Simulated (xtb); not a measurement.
# [CrCl4]2− ([CrCl4]2-) at GFN1-xTB, part 2 of 2

xtb 6.7.1.

## 3. The energy at GFN1-xTB (ddCOSMO phenol)

input.inp

```
$chrg -2
$spin 4
$scc
   broydamp=0.2
$end
```

struc.xyz

```xyz
5
[CrCl4]2-
Cr    -0.000320    -0.000050    -0.000080
Cl     0.676700    -1.159900     1.881150
Cl     2.000160     1.158790    -0.004360
Cl    -0.676210     1.160160    -1.881610
Cl    -2.000320    -1.159000     0.004910
```

The run is started by

```console
xtb struc.xyz --scc --cosmo phenol --input input.inp --gfn 1 --cma --dipole | tee xtb.out
```

Log:

```text
* xtb version 6.7.1
   ID    Z sym.   atoms
    1   24 Cr     1
    2   17 Cl     2-5

           -------------------------------------------------
          |                Calculation Setup                |
           -------------------------------------------------

          program call               : xtb struc.xyz --scc --cosmo phenol --input input.inp --gfn 1 --cma --dipole
          coordinate file            : struc.xyz
          omp threads                :                     1

           -------------------------------------------------
          |                 G F N 1 - x T B                 |
           -------------------------------------------------

      * Hamiltonian:
        H0-scaling (s, p, d)           1.850000    2.250000    2.000000
        zeta-weighting                 0.000000
      * Dispersion:
        s8                             2.400000
        a1                             0.630000
        a2                             5.000000
        s9                             0.000000
      * Repulsion:
        kExp                           1.500000
        rExp                           1.000000
      * Coulomb:
        alpha                          2.000000
        third order                    atomic
        anisotropic                    false
      * Halogen bond correction:
        rad-scale                      1.300000
        damping                        0.440000

      * Solvation model:               COSMO
        Solvent                        phenol
        Parameter file                 internal GFN1-xTB/ALPB+COSMO
        Dielectric constant                1.2400E+01
        Reference state                gsolv [1 M gas/solution]
        Free energy shift                  0.0000E+00 Eh       0.0000E+00 kcal/mol
        Temperature                        2.9815E+02 K
        Density                            1.0700E+00 kg/L
        Solvent mass                       9.4110E+01 g/mol
        vdW Radii scaling                  1.0000E+00
        Surface tension                    1.0000E-05 Eh       1.5569E+01 dyn/cm
        Grid points                               230 per atom

          ...................................................
          :                      SETUP                      :
          :.................................................:
          :  # basis functions                  50          :
          :  # atomic orbitals                  45          :
          :  # shells                           15          :
          :  # electrons                        36          :
          :  # halogen bonds                     0          :
          :  max. iterations                   250          :
          :  Hamiltonian                  GFN1-xTB          :
          :  restarted?                      false          :
          :  GBSA solvation                   true          :
          :  PC potential                    false          :
          :  electronic temp.          300.0000000     K    :
          :  accuracy                    1.0000000          :
          :  -> integral cutoff          0.2500000E+02      :
          :  -> integral neglect         0.1000000E-07      :
          :  -> SCF convergence          0.1000000E-05 Eh   :
          :  -> wf. convergence          0.2000000E-04 e    :
          :  Broyden damping             0.2000000          :
          :  net charge                         -2          :
          :  unpaired electrons                  4          :
          ...................................................

 iter      E             dE          RMSdq      gap      omega  full diag
   1    -19.7057034 -0.197057E+02  0.915E+00    1.54       0.0  T
   2    -19.7385937 -0.328903E-01  0.725E+00    1.63       1.0  T
   3    -19.6758886  0.627051E-01  0.347E+00    1.92       1.0  T
   4    -19.7467522 -0.708636E-01  0.129E+00    1.70       1.0  T
   5    -19.7468260 -0.738263E-04  0.200E-02    1.72       2.2  T
   6    -19.7468162  0.989915E-05  0.153E-02    1.72       2.9  T
   7    -19.7467932  0.229152E-04  0.443E-03    1.72      10.1  T
   8    -19.7467904  0.286468E-05  0.329E-03    1.72      13.6  T
   9    -19.7467822  0.818188E-05  0.503E-06    1.72    8888.0  T
  10    -19.7467822  0.125492E-07  0.758E-07    1.72   59024.7  T
  11    -19.7467822 -0.284544E-09  0.261E-07    1.72  100000.0  T

   *** convergence criteria satisfied after 11 iterations ***

         #    Occupation            Energy/Eh            Energy/eV
      -------------------------------------------------------------
         1        2.0000           -0.8939246             -24.3249
       ...           ...                  ...                  ...
        14        2.0000           -0.4815264             -13.1030
        15        2.0000           -0.4815233             -13.1029
        16        2.0000           -0.4782694             -13.0144
        17        1.0000           -0.3765925             -10.2476
        18        1.0000           -0.3715348             -10.1100
        19        1.0000           -0.3715266             -10.1098
        20        1.0000           -0.3663153              -9.9679 (HOMO)
        21                         -0.3030393              -8.2461 (LUMO)
        22                         -0.1218047              -3.3145
        23                         -0.0509111              -1.3854
        24                         -0.0187407              -0.5100
        25                         -0.0187381              -0.5099
       ...                                ...                  ...
        45                          0.4623820              12.5821
      -------------------------------------------------------------
                  HL-Gap            0.0632760 Eh            1.7218 eV
             Fermi-level           -0.3810541 Eh          -10.3690 eV

 SCC (total)                   0 d,  0 h,  0 min,  0.020 sec
 SCC setup                      ...        0 min,  0.000 sec (  0.980%)
 Dispersion                     ...        0 min,  0.000 sec (  0.083%)
 classical contributions        ...        0 min,  0.000 sec (  0.019%)
 integral evaluation            ...        0 min,  0.002 sec (  9.337%)
 iterations                     ...        0 min,  0.013 sec ( 66.645%)
 molecular gradient             ...        0 min,  0.004 sec ( 17.600%)
 printout                       ...        0 min,  0.001 sec (  5.281%)

         :::::::::::::::::::::::::::::::::::::::::::::::::::::
         ::                     SUMMARY                     ::
         :::::::::::::::::::::::::::::::::::::::::::::::::::::
         :: total energy             -19.742844163355 Eh    ::
         :: w/o Gsasa/hb/shift       -19.731299956796 Eh    ::
         :: gradient norm              0.002060302680 Eh/a0 ::
         :: HOMO-LUMO gap              1.721826666281 eV    ::
         ::.................................................::
         :: SCC energy               -19.746782176824 Eh    ::
         :: -> electrostatic           0.300230066201 Eh    ::
         :: -> Gsolv                  -0.306290448874 Eh    ::
         ::    -> Gelec               -0.294746242315 Eh    ::
         ::    -> Gsasa               -0.011544206559 Eh    ::
         ::    -> Ghb                  0.000000000000 Eh    ::
         ::    -> Gshift               0.000000000000 Eh    ::
         :: repulsion energy           0.007244524725 Eh    ::
         :: dispersion energy         -0.003306511255 Eh    ::
         :: halogen bond corr.         0.000000000000 Eh    ::
         :: add. restraining           0.000000000000 Eh    ::
         :: total charge              -2.000000000000 e     ::
         :::::::::::::::::::::::::::::::::::::::::::::::::::::

           -------------------------------------------------
          |                Property Printout                |
           -------------------------------------------------

    * Orbital Energies and Occupations

         #    Occupation            Energy/Eh            Energy/eV
      -------------------------------------------------------------
         1        2.0000           -0.8939246             -24.3249
       ...           ...                  ...                  ...
         8        2.0000           -0.5134615             -13.9720
         9        2.0000           -0.5075246             -13.8104
        10        2.0000           -0.4939932             -13.4422
        11        2.0000           -0.4939924             -13.4422
        12        2.0000           -0.4922614             -13.3951
        13        2.0000           -0.4889779             -13.3058
        14        2.0000           -0.4815264             -13.1030
        15        2.0000           -0.4815233             -13.1029
        16        2.0000           -0.4782694             -13.0144
        17        1.0000           -0.3765925             -10.2476
        18        1.0000           -0.3715348             -10.1100
        19        1.0000           -0.3715266             -10.1098
        20        1.0000           -0.3663153              -9.9679 (HOMO)
        21                         -0.3030393              -8.2461 (LUMO)
        22                         -0.1218047              -3.3145
        23                         -0.0509111              -1.3854
        24                         -0.0187407              -0.5100
        25                         -0.0187381              -0.5099
        26                         -0.0176260              -0.4796
        27                         -0.0165535              -0.4504
        28                         -0.0158352              -0.4309
        29                         -0.0158268              -0.4307
        30                         -0.0153573              -0.4179
        31                         -0.0153488              -0.4177
       ...                                ...                  ...
        45                          0.4623820              12.5821
      -------------------------------------------------------------
                  HL-Gap            0.0632760 Eh            1.7218 eV
             Fermi-level           -0.3810541 Eh          -10.3690 eV

  Mulliken/CM5 charges         n(s)   n(p)   n(d)
     1      0.38786  0.56045   0.358  0.836  4.418
     2     -0.59690 -0.64006   1.904  5.701 -0.009
     3     -0.59712 -0.64024   1.904  5.702 -0.009
     4     -0.59693 -0.64008   1.904  5.701 -0.009
     5     -0.59691 -0.64006   1.904  5.701 -0.009

Wiberg/Mayer (AO) data.
largest (>0.10) Wiberg bond orders for each atom

 ---------------------------------------------------------------------------
     #   Z sym  total        # sym  WBO       # sym  WBO       # sym  WBO
 ---------------------------------------------------------------------------
     1  24      2.668 --     2      0.667     5      0.667     4      0.667
                             3      0.667
     2  17      0.703 --     1      0.667
     3  17      0.702 --     1      0.667
     4  17      0.703 --     1      0.667
     5  17      0.703 --     1      0.667
 ---------------------------------------------------------------------------

Topologies differ in total number of bonds
Writing topology from bond orders to xtbtopo.mol

 dipole moment from electron density (au)
     X       Y       Z
   0.0014   0.0001  -0.0001  total (Debye):    0.004

           -------------------------------------------------
          | TOTAL ENERGY              -19.742844163355 Eh   |
          | GRADIENT NORM               0.002060302680 Eh/α |
          | HOMO-LUMO GAP               1.721826666281 eV   |
           -------------------------------------------------

------------------------------------------------------------------------
------------------------------------------------------------------------
 total:
 * wall-time:     0 d,  0 h,  0 min,  0.025 sec
 *  cpu-time:     0 d,  0 h,  0 min,  0.025 sec
 * ratio c/w:     1.000 speedup
 SCF:
 * wall-time:     0 d,  0 h,  0 min,  0.020 sec
 *  cpu-time:     0 d,  0 h,  0 min,  0.020 sec
 * ratio c/w:     1.000 speedup
```

Standard error:

```text
normal termination of xtb
```

Wall time 0.033 s (1 thread of Arm Neoverse V2, shared host).

## 4. Results

The summary covers parts 1 to 2.

At GFN1-xTB:

```
                                        quantity          value
                         gas phase: total energy   -19.43672 Eh
          gas phase: HOMO energy (partly filled)       -1.87 eV
                          gas phase: LUMO energy       -0.16 eV
                    gas phase: dispersion energy   -8.68 kJ/mol
             gas phase: largest force on an atom     0.305 eV/Å
                   ddCOSMO, phenol: total energy   -19.74284 Eh
    ddCOSMO, phenol: HOMO energy (partly filled)       -9.97 eV
                    ddCOSMO, phenol: LUMO energy       -8.25 eV
              ddCOSMO, phenol: dispersion energy   -8.68 kJ/mol
     ddCOSMO, phenol: solvent term in the energy  -804.2 kJ/mol
energy change from gas to solvent at fixed shape      -8.330 eV
```

The solvent model (ddCOSMO, phenol) lowers the energy by 8.33 eV (−192 kcal/mol) at the same shape. The largest force (gas phase) is 0.31 eV/Å: the shape isn't a stationary point for this species at this level. Mulliken charges (gas phase) run from -0.60 on Cl3 to +0.42 on Cr1. Mulliken charges (ddCOSMO, phenol) run from -0.60 on Cl3 to +0.39 on Cr1.
